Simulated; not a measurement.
# GeH₄Cl radical (built from SMILES [Cl][GeH3].[H]): search for a transition state

Is there a first-order saddle for this halogen abstraction, which should form Cl1–H3 and break Cl1–Ge2, and which two structures does it connect?

Program: an electronic-structure code, Gaussian basis. Level of theory: PBE0-D4, def2-SVP first, then def2-TZVP. These are calculated values, not measurements.

30 further runs of the same task are left out: 30 set aside as unsound or not needed.

### Step 1. Where the work starts

The guess: 6 atoms, charge 0, spin multiplicity 2.

Atoms are counted from 1 here; the program's logs count them from 0.

Bond lengths: Cl1–Ge2 2.551 Å, Ge2–H4 1.528 Å, Ge2–H5 1.539 Å, Ge2–H6 1.529 Å. Angles: Cl1–Ge2–H4 98.6°, Cl1–Ge2–H5 140.2°, Cl1–Ge2–H6 101.9°, H4–Ge2–H5 104.1°, H4–Ge2–H6 103.3°, H5–Ge2–H6 104.1°.

Geometry (Å):

```xyz
6
ClGeH4
Cl   -1.0982   -1.3274    0.0240
Ge    0.3627    0.7612    0.1376
H    -1.9114   -2.7562   -0.1672
H     0.6545    0.9165   -1.3545
H     0.3209    2.2060    0.6649
H     1.6715    0.2000    0.6951
```

Distances that are to change: Cl1–H3 1.66 Å, Cl1–Ge2 2.55 Å.

### Step 2. Relaxing the guess with the reacting distances held

Contents of hold/in.yaml:

```yaml
crystal:
  periodic: [false, false, false]
  atoms:
    - {symbol: Cl, position_ang: [-1.098200, -1.327400, 0.024000]}
    - {symbol: Ge, position_ang: [0.362700, 0.761200, 0.137600]}
    - {symbol: H, position_ang: [-1.911400, -2.756200, -0.167200]}
    - {symbol: H, position_ang: [0.654500, 0.916500, -1.354500]}
    - {symbol: H, position_ang: [0.320900, 2.206000, 0.664900]}
    - {symbol: H, position_ang: [1.671500, 0.200000, 0.695100]}
basis:
  gaussian: {orbitals: def2-SVP}
magnetization: {spin_polarized: true, initial_magnetization: 1}
hamiltonian: {xc: pbe0, dispersion: d4}
relax: {f_tol: 0.08, max_steps: 120, escape_saddle: false, constraints: [{distance: [0, 2]}, {distance: [0, 1]}]}
```

The command line of these runs was not kept.

The runs that follow: Saddle search in the small basis; Saddle search in triple zeta; Vibrations at the point found; Relaxing after a step of 0.30 Å one way along the mode; Relaxing after a step of 0.30 Å the other way along the mode.

Q: Predict the outcome of this session. Wanted: imaginary mode; barrier from the start side; barrier from the end side; energy of the step; pairs that change; zero-point energy at the saddle.

As calculated:

| quantity | value |
| --- | --- |
| imaginary mode | 682i cm⁻¹ |
| barrier from the start side | 9.5 kcal/mol |
| barrier from the end side | 15.5 kcal/mol |
| energy of the step | -6.1 kcal/mol |
| pairs that change | Cl1–H3 formed, Cl1–Ge2 broken |
| zero-point energy at the saddle | 0.677 eV |

What this shows: The point has a single imaginary mode (682i cm⁻¹), as a transition state must. The two relaxations end on the structures that were planned. At PBE0-D4/def2-TZVP the electronic barrier is 9.5 kcal/mol, about 16 kT at 298 K, and the step runs 6.1 kcal/mol downhill. A step off the saddle overshot and began above it in energy, so the link to its end is likely but not proven. The ends are the nearest minima, not always the lowest complexes.

Time and hardware: 133 of the runs behind this needed 0.05 to 34 s of wall time each (median 1.1 s), on 4 threads (processor not recorded). Among them: PBE0-D4/def2-TZVP relaxation (3 runs, 2 to 5 atoms), 0.45 to 0.7 s each; PBE0-D4/def2-SVP (6 atoms), 4.9 s; PBE0-D4/def2-TZVP (2 runs, 6 atoms), 12 to 14 s each; PBE0-D4/def2-TZVP vibrational analysis (6 runs, 2 to 6 atoms), 0.95 to 26 s each. Each time covers all that its run computed. The program was a development build.
